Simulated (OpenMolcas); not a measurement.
# A workflow on [MnCNSCl5]4− (SMILES N#C[S][Mn-4]([Cl])([Cl])([Cl])([Cl])[Cl])

Aim: a series of 11 runs (ROHF/ANO-RCC-MB, CASSCF(5,5)/ANO-RCC-VDZ, CASPT2(5,5)/ANO-RCC-VDZ, PC-NEVPT2(5,5)/ANO-RCC-VDZ, MC-PDFT[ftPBE](5,5)/ANO-RCC-VDZ, SC-NEVPT2(5,5)/ANO-RCC-VDZ) of CCl5MnNS. 

The results are computed with OpenMolcas 26.06.

1 further run of the same task is left out (it didn't finish).

## Step 1: The structure to begin with

[MnCNSCl5]4− has 9 atoms, charge -4, and is taken as a doublet. SMILES: `N#C[S][Mn-4]([Cl])([Cl])([Cl])([Cl])[Cl]`. Geometry: a GFN2-xTB relaxation, a rough one for these elements and not checked as a minimum. This is one conformer, not always the lowest.

Bond lengths: Mn1–S2 2.556 Å, S2–C3 1.632 Å, C3–N4 1.160 Å, Mn1–Cl5 2.393 Å, Mn1–Cl6 2.383 Å, Mn1–Cl7 2.380 Å, Mn1–Cl8 2.384 Å, Mn1–Cl9 2.380 Å. Some angles: Mn1–S2–C3 109.7°, S2–Mn1–Cl5 177.9°, S2–Mn1–Cl6 90.2°, S2–Mn1–Cl7 87.2°, S2–Mn1–Cl8 90.4°, S2–Mn1–Cl9 86.9°, Cl5–Mn1–Cl6 91.2°, Cl5–Mn1–Cl7 91.4°, Cl5–Mn1–Cl8 91.2°, Cl5–Mn1–Cl9 91.5°.

## Step 2: The energy at ROHF/ANO-RCC-MB (DKH2) (run 1)

step1.input

```
>>> EXPORT MOLCAS_PRINT=2
&gateway
coord
9
bohr
Mn    -0.69080828    -0.71242675    -1.39660209
S     -0.15265208    -0.55450234     3.40177159
C      1.75701066     1.74576679     4.15718960
N      3.08376847     3.33260761     4.88367592
Cl    -1.29149553    -0.99469514    -5.86896022
Cl     3.76531710    -0.33172252    -1.92672696
Cl    -5.11221939    -1.08063988    -0.66455999
Cl    -1.09507739     3.77151540    -1.53288914
Cl    -0.26388136    -5.17592206    -1.05291760
basis=ANO-RCC-MB
group=NoSym
&seward
&scf
uhf
charge=-4
spin=2
prorbitals=1 1
&rasscf
fileorb=$Project.UnaOrb
spin=2
nactel=1 0 0
inactive=71
ras2=1
outorbitals=Canonical
orblisting=Nothing
```

On the command line:

```bash
export MOLCAS_MEM=1860
pymolcas step1.input > step1.log
```

Output (excerpt; [...] marks lines left out):

```text
--- Start Module: gateway ---
[...]
--- Stop Module: gateway /rc=_RC_ALL_IS_WELL_ ---
[...]
      Basis functions           82
[...]
--- Start Module: scf ---
[...]
       Convergence after 139 Iterations
[...]
::    Total SCF energy                              -3952.2451313150
[...]
      Total spin, S                                     0.8451687519
[...]
--- Stop Module: scf /rc=_RC_ALL_IS_WELL_ ---
[...]
--- Start Module: rasscf ---
[...]
      Number of active orbitals                  1
[...]
      Spin quantum number                      0.5
[...]
      Active orbitals                            1
[...]
      Number of CSFs                             1
[...]
      Number of root(s) required                 1
[...]
      Convergence after 57 iterations
[...]
      printout of CI-coefficients larger than  0.05 for root  1
      energy=   -3952.231452
      conf/sym  1     Coeff  Weight
             1  u   1.00000 1.00000
      Natural orbitals and occupation numbers for root  1
      sym 1:   1.000000
      ************************************************************************************************************************
      *                                                    Final results                                                     *
[...]
::    RASSCF root number  1 Total energy:  -3952.23145152
[...]
      Total electronic charge=  143.000000
      Total            charge=   -4.000000
[...]
      Dipole Moment (debye):
      Origin of the operator (angstrom)=   -0.2176   -0.2253   -0.4339
                   X= -7.2289E-01               Y= -1.0246E+00               Z=  1.5397E+00           Total=  1.9857E+00
      Center of Charge (angstrom)
[...]
--- Stop Module: rasscf /rc=_RC_ALL_IS_WELL_ ---
[...]
```

Run time: 66 s. Hardware: 1 thread of Arm Neoverse V2, shared host; peak memory 0.51 GiB.

## Step 3: The excited states at CASSCF(5,5)/ANO-RCC-VDZ (DKH2, RICD fitting, 10 states averaged) (run 2)

step2.input

```
>>> EXPORT MOLCAS_PRINT=2
&GATEWAY
Coord
9
bohr
Mn    -0.69080828    -0.71242675    -1.39660209
S     -0.15265208    -0.55450234     3.40177159
C      1.75701066     1.74576679     4.15718960
N      3.08376847     3.33260761     4.88367592
Cl    -1.29149553    -0.99469514    -5.86896022
Cl     3.76531710    -0.33172252    -1.92672696
Cl    -5.11221939    -1.08063988    -0.66455999
Cl    -1.09507739     3.77151540    -1.53288914
Cl    -0.26388136    -5.17592206    -1.05291760
Basis
ANO-RCC-MB
Group
NoSym
&SEWARD
&RASSCF
FileOrb
$CurrDir/step1.RasOrb
Alter
4
1 53 70
1 54 71
1 73 76
1 74 77
Spin
2
Nactel
5 0 0
Inactive
69
Ras2
5
CIRoot
10 10 1
OrbListing
Nothing
>>> COPY $Project.RunFile RUNFIL1
>>> COPY $Project.RasOrb INPORB
&GATEWAY
Coord
9
bohr
Mn    -0.69080828    -0.71242675    -1.39660209
S     -0.15265208    -0.55450234     3.40177159
C      1.75701066     1.74576679     4.15718960
N      3.08376847     3.33260761     4.88367592
Cl    -1.29149553    -0.99469514    -5.86896022
Cl     3.76531710    -0.33172252    -1.92672696
Cl    -5.11221939    -1.08063988    -0.66455999
Cl    -1.09507739     3.77151540    -1.53288914
Cl    -0.26388136    -5.17592206    -1.05291760
Basis
ANO-RCC-VDZ
Group
NoSym
RICD
&SEWARD
>>> COPY $Project.RunFile RUNFIL2
&EXPBAS
&RASSCF
FileOrb
$Project.ExpOrb
Spin
2
Nactel
5 0 0
Inactive
69
Ras2
5
CIRoot
10 10 1
OrbListing
Nothing
```

On the command line:

```bash
export MOLCAS_MEM=1860
pymolcas step2.input > step2.log
```

Output:

```text
--- Start Module: gateway ---

                                              &GATEWAY

                       available to each process: 1.9 GB of memory, 1 thread

++    Symmetry information:
      ---------------------

                    Character Table for C1

                             E
                    a        1  x, y, xy, Rz, z, xz, Ry, yz, Rx, I
--

++    Basis set information:
      ----------------------

      Basis set label: MN.ANO-RCC...4S3P1D.

      Electronic valence basis set:
      ------------------
      Associated Effective Charge  25.000000 au
      Associated Actual Charge     25.000000 au
      Nuclear Model: Point charge

      Shell  nPrim  nBasis  Cartesian Spherical Contaminant
         s      21       4        X
         p      15       3        X
         d      10       1                 X

      Basis set label: S.ANO-RCC...3S2P.

      Electronic valence basis set:
      ------------------
      Associated Effective Charge  16.000000 au
      Associated Actual Charge     16.000000 au
      Nuclear Model: Point charge

      Shell  nPrim  nBasis  Cartesian Spherical Contaminant
         s      17       3        X
         p      12       2        X

      Basis set label: C.ANO-RCC...2S1P.

      Electronic valence basis set:
      ------------------
      Associated Effective Charge   6.000000 au
      Associated Actual Charge      6.000000 au
      Nuclear Model: Point charge

      Shell  nPrim  nBasis  Cartesian Spherical Contaminant
         s      14       2        X
         p       9       1        X

      Basis set label: N.ANO-RCC...2S1P.

      Electronic valence basis set:
      ------------------
      Associated Effective Charge   7.000000 au
      Associated Actual Charge      7.000000 au
      Nuclear Model: Point charge

      Shell  nPrim  nBasis  Cartesian Spherical Contaminant
         s      14       2        X
         p       9       1        X

      Basis set label: CL.ANO-RCC...3S2P.

      Electronic valence basis set:
      ------------------
      Associated Effective Charge  17.000000 au
      Associated Actual Charge     17.000000 au
      Nuclear Model: Point charge

      Shell  nPrim  nBasis  Cartesian Spherical Contaminant
         s      17       3        X
         p      12       2        X
--

++    Molecular structure info:
      -------------------------

                    ************************************************
                    **** Cartesian Coordinates / bohr, angstrom ****
                    ************************************************

     Center  Label                x              y              z                     x              y              z
        1      MN1             -0.690808      -0.712427      -1.396602             -0.365560      -0.377000      -0.739050
        2      S2              -0.152652      -0.554502       3.401772             -0.080780      -0.293430       1.800140
        3      C3               1.757011       1.745767       4.157190              0.929770       0.923820       2.199890
[... 5 lines of this table left out ...]
        9      CL9             -0.263881      -5.175922      -1.052918             -0.139640      -2.738980      -0.557180

                    ***************************************
                    *    InterNuclear Distances / bohr    *
                    ***************************************

               1 MN1           2 S2            3 C3            4 N4            5 CL5           6 CL6
    1 MN1      0.000000
    2 S2       4.831039        0.000000
    3 C3       6.548216        3.083619        0.000000
    4 N4       8.369685        5.270681        2.192289        0.000000
[... 4 lines of this table left out ...]
    9 CL9      4.497019        6.419825        8.896010       10.901604        6.460102        6.361152

               7 CL7           8 CL8           9 CL9
    7 CL7      0.000000
    8 CL8      6.358839        0.000000
    9 CL9      6.358344        8.998772        0.000000

                    *******************************************
                    *    InterNuclear Distances / angstrom    *
                    *******************************************

               1 MN1           2 S2            3 C3            4 N4            5 CL5           6 CL6
    1 MN1      0.000000
    2 S2       2.556476        0.000000
    3 C3       3.465167        1.631781        0.000000
    4 N4       4.429046        2.789124        1.160110        0.000000
[... 4 lines of this table left out ...]
    9 CL9      2.379720        3.397225        4.707566        5.768881        3.418539        3.366177

               7 CL7           8 CL8           9 CL9
    7 CL7      0.000000
    8 CL8      3.364953        0.000000
    9 CL9      3.364691        4.761945        0.000000
--

            Nuclear Potential Energy           1415.98650313 au

--- Stop Module: gateway /rc=_RC_ALL_IS_WELL_ ---

--- Start Module: seward ---

                                              &SEWARD

                       available to each process: 1.9 GB of memory, 1 thread

[... 91 lines left out ...]
      weights                                0.100 0.100 0.100 0.100 0.100 0.100 0.100 0.100 0.100 0.100
[... 55 lines left out ...]
      printout of CI-coefficients larger than  0.05 for root  1
[... 9 lines left out ...]
      energy=   -3952.246843
[... 9 lines left out ...]
      conf/sym  11111     Coeff  Weight
[... 15 lines left out ...]
      printout of CI-coefficients larger than  0.05 for root  5
[... 9 lines left out ...]
      energy=   -3952.225272
[... 9 lines left out ...]
      conf/sym  11111     Coeff  Weight
[... 15 lines left out ...]
      printout of CI-coefficients larger than  0.05 for root  9
[... 9 lines left out ...]
      energy=   -3952.218448
[... 13 lines left out ...]
      Natural orbitals and occupation numbers for root  3
[... 11 lines left out ...]
      Natural orbitals and occupation numbers for root  7
[... 12 lines left out ...]
      *                                                    Final results                                                     *
[... 19 lines left out ...]
::    RASSCF root number  1 Total energy:  -3952.24794585
[... 3 lines left out ...]
::    RASSCF root number  5 Total energy:  -3952.22661914
[... 3 lines left out ...]
::    RASSCF root number  9 Total energy:  -3952.21879966
[... 143 lines left out ...]
      Von Neumann Entropy (Root   2) =  1.12003
[... 281 lines left out ...]
      Von Neumann Entropy (Root   4) =  1.90063
[... 282 lines left out ...]
      Von Neumann Entropy (Root   6) =  2.20939
[... 281 lines left out ...]
      Von Neumann Entropy (Root   8) =  2.03088
[... 282 lines left out ...]
      Von Neumann Entropy (Root  10) =  2.25522
[... 143 lines left out ...]
      Natural orbitals for root   3 are written to the RASORB.3 file
[... 3 lines left out ...]
      Natural orbitals for root   7 are written to the RASORB.7 file
[... 3 lines left out ...]
      Spin density orbitals for root   1 are written to the SPDORB.1 file
[... 3 lines left out ...]
      Spin density orbitals for root   5 are written to the SPDORB.5 file
[... 3 lines left out ...]
      Spin density orbitals for root   9 are written to the SPDORB.9 file
[... 294 lines left out ...]
                                         RASSCF iterations: Energy and convergence statistics
[... 22 lines left out ...]
      energy=   -3952.552081
[... 9 lines left out ...]
      conf/sym  11111     Coeff  Weight
[... 15 lines left out ...]
      printout of CI-coefficients larger than  0.05 for root  4
[... 9 lines left out ...]
      energy=   -3952.534093
[... 9 lines left out ...]
      conf/sym  11111     Coeff  Weight
[... 15 lines left out ...]
      printout of CI-coefficients larger than  0.05 for root  8
[... 9 lines left out ...]
      energy=   -3952.527361
[... 9 lines left out ...]
      conf/sym  11111     Coeff  Weight
[... 15 lines left out ...]
      Natural orbitals and occupation numbers for root  4
[... 11 lines left out ...]
      Natural orbitals and occupation numbers for root  8
[... 12 lines left out ...]
++    Final optimization conditions:
[... 17 lines left out ...]
::    RASSCF root number  2 Total energy:  -3952.55144183
[... 3 lines left out ...]
::    RASSCF root number  6 Total energy:  -3952.53252767
[... 3 lines left out ...]
::    RASSCF root number 10 Total energy:  -3952.52696622
[... 176 lines left out ...]
      Dipole Moment (debye):
[... 291 lines left out ...]
      Dipole Moment (debye):
[... 292 lines left out ...]
      Dipole Moment (debye):
[... 291 lines left out ...]
      Dipole Moment (debye):
[... 293 lines left out ...]
      Dipole Moment (debye):
[... 13 lines left out ...]
      Mulliken spin population analysis for root number: 10
      ---------------------------------------------------

++    Molecular charges:
      ------------------

      Mulliken spin population per centre
      ---------------------------

                MN1     S2      C3      N4      CL5     CL6     CL7     CL8     CL9
      Total    0.9487  0.0030  0.0004  0.0005  0.0050  0.0102  0.0100  0.0112  0.0110

      Total electronic spin=    1.000000
--

      LoProp population analysis for root number: 10
      -----------------------------------------------

++    LoProp analysis:
      ----------------

++    Static properties:
      ------------------

      LoProp Charges per center

                   MN1      S2       C3       N4       CL5      CL6      CL7      CL8      CL9
      Nuclear     25.0000  16.0000   6.0000   7.0000  17.0000  17.0000  17.0000  17.0000  17.0000
      Electronic -23.6856 -16.4400  -5.9537  -7.5213 -17.8799 -17.8792 -17.8800 -17.8797 -17.8806

      Total        1.3144  -0.4400   0.0463  -0.5213  -0.8799  -0.8792  -0.8800  -0.8797  -0.8806
--

      Natural Bond Order analysis for root number: 10

++    Natural Bond Order analysis
      ---------------------------
      Based on LoProp computed density
      -------------------------------------------------------------------------------------
      Atom A       Atom B       Bond Order
      -------------------------------------------------------------------------------------
      NBO located      0.979 non-bonded electrons on atom MN1
      NBO located      0.993 non-bonded electrons on atom MN1
      NBO located      0.992 non-bonded electrons on atom MN1
      NBO located      0.992 non-bonded electrons on atom MN1
      NBO located      0.999 non-bonded electrons on atom MN1
      NBO located      1.000 non-bonded electrons on atom MN1
      NBO located      1.000 non-bonded electrons on atom MN1
      NBO located      1.000 non-bonded electrons on atom MN1
      NBO located      1.000 non-bonded electrons on atom MN1
      NBO located      0.993 non-bonded electrons on atom S2
      NBO located      0.999 non-bonded electrons on atom S2
      NBO located      1.000 non-bonded electrons on atom S2
      NBO located      1.000 non-bonded electrons on atom S2
      NBO located      1.000 non-bonded electrons on atom S2
      NBO located      0.997 non-bonded electrons on atom C3
      NBO located      0.919 non-bonded electrons on atom C3
      NBO located      0.998 non-bonded electrons on atom N4
      NBO located      0.922 non-bonded electrons on atom CL5
      NBO located      0.988 non-bonded electrons on atom CL5
      NBO located      0.989 non-bonded electrons on atom CL5
      NBO located      1.000 non-bonded electrons on atom CL5
      NBO located      1.000 non-bonded electrons on atom CL5
      NBO located      1.000 non-bonded electrons on atom CL5
      NBO located      1.000 non-bonded electrons on atom CL5
      NBO located      1.000 non-bonded electrons on atom CL5
      NBO located      0.914 non-bonded electrons on atom CL6
      NBO located      0.985 non-bonded electrons on atom CL6
      NBO located      0.988 non-bonded electrons on atom CL6
      NBO located      1.000 non-bonded electrons on atom CL6
      NBO located      1.000 non-bonded electrons on atom CL6
      NBO located      1.000 non-bonded electrons on atom CL6
      NBO located      1.000 non-bonded electrons on atom CL6
      NBO located      1.000 non-bonded electrons on atom CL6
      NBO located      0.916 non-bonded electrons on atom CL7
      NBO located      0.985 non-bonded electrons on atom CL7
      NBO located      0.988 non-bonded electrons on atom CL7
      NBO located      1.000 non-bonded electrons on atom CL7
      NBO located      1.000 non-bonded electrons on atom CL7
      NBO located      1.000 non-bonded electrons on atom CL7
      NBO located      1.000 non-bonded electrons on atom CL7
      NBO located      1.000 non-bonded electrons on atom CL7
      NBO located      0.915 non-bonded electrons on atom CL8
      NBO located      0.985 non-bonded electrons on atom CL8
      NBO located      0.986 non-bonded electrons on atom CL8
      NBO located      1.000 non-bonded electrons on atom CL8
      NBO located      1.000 non-bonded electrons on atom CL8
      NBO located      1.000 non-bonded electrons on atom CL8
      NBO located      1.000 non-bonded electrons on atom CL8
      NBO located      1.000 non-bonded electrons on atom CL8
      NBO located      0.917 non-bonded electrons on atom CL9
      NBO located      0.987 non-bonded electrons on atom CL9
      NBO located      0.985 non-bonded electrons on atom CL9
      NBO located      1.000 non-bonded electrons on atom CL9
      NBO located      1.000 non-bonded electrons on atom CL9
      NBO located      1.000 non-bonded electrons on atom CL9
      NBO located      1.000 non-bonded electrons on atom CL9
      NBO located      1.000 non-bonded electrons on atom CL9
      The remaining   15.841 electrons are to be considered as diffuse
--

--

      Average orbitals are written to the RASORB file
      Natural orbitals for root   1 are written to the RASORB.1 file
      Natural orbitals for root   2 are written to the RASORB.2 file
      Natural orbitals for root   3 are written to the RASORB.3 file
      Natural orbitals for root   4 are written to the RASORB.4 file
      Natural orbitals for root   5 are written to the RASORB.5 file
      Natural orbitals for root   6 are written to the RASORB.6 file
      Natural orbitals for root   7 are written to the RASORB.7 file
      Natural orbitals for root   8 are written to the RASORB.8 file
      Natural orbitals for root   9 are written to the RASORB.9 file
      Natural orbitals for root  10 are written to the RASORB.10 file
      Spin density orbitals for root   1 are written to the SPDORB.1 file
      Spin density orbitals for root   2 are written to the SPDORB.2 file
      Spin density orbitals for root   3 are written to the SPDORB.3 file
      Spin density orbitals for root   4 are written to the SPDORB.4 file
      Spin density orbitals for root   5 are written to the SPDORB.5 file
      Spin density orbitals for root   6 are written to the SPDORB.6 file
      Spin density orbitals for root   7 are written to the SPDORB.7 file
      Spin density orbitals for root   8 are written to the SPDORB.8 file
      Spin density orbitals for root   9 are written to the SPDORB.9 file
      Spin density orbitals for root  10 are written to the SPDORB.10 file

--- Stop Module: rasscf /rc=_RC_ALL_IS_WELL_ ---
           step2.rasscf.molden.7 step2.rasscf.molden.8 step2.rasscf.molden.9 step2.rasscf.molden.10 step2.LoProp.molden step2.RasOrb step2.RasOrb.1 step2.RasOrb.2 step2.RasOrb.3
           step2.RasOrb.4 step2.RasOrb.5 step2.RasOrb.6 step2.RasOrb.7 step2.RasOrb.8 step2.RasOrb.9 step2.RasOrb.10 step2.rasscf.h5 step2.SpdOrb.1 step2.SpdOrb.2 step2.SpdOrb.3
           step2.SpdOrb.4 step2.SpdOrb.5 step2.SpdOrb.6 step2.SpdOrb.7 step2.SpdOrb.8 step2.SpdOrb.9 step2.SpdOrb.10 xmldump
--- Module rasscf spent 17 seconds ---

.##################.
.# Happy landing! #.
.##################.

    Timing: Wall=53.70 User=50.19 System=3.12
```

It took 54 s on 1 thread of Arm Neoverse V2, shared host; peak memory 0.51 GiB.

The roots found:

```tsv
excited state	energy (eV)
1	0.017
2	0.048
3	0.486
4	0.489
5	0.532
6	0.541
7	0.616
8	0.673
9	0.683
```

Run 3 isn't shown in full; the table further down has it.

[end of part 1 of 2]
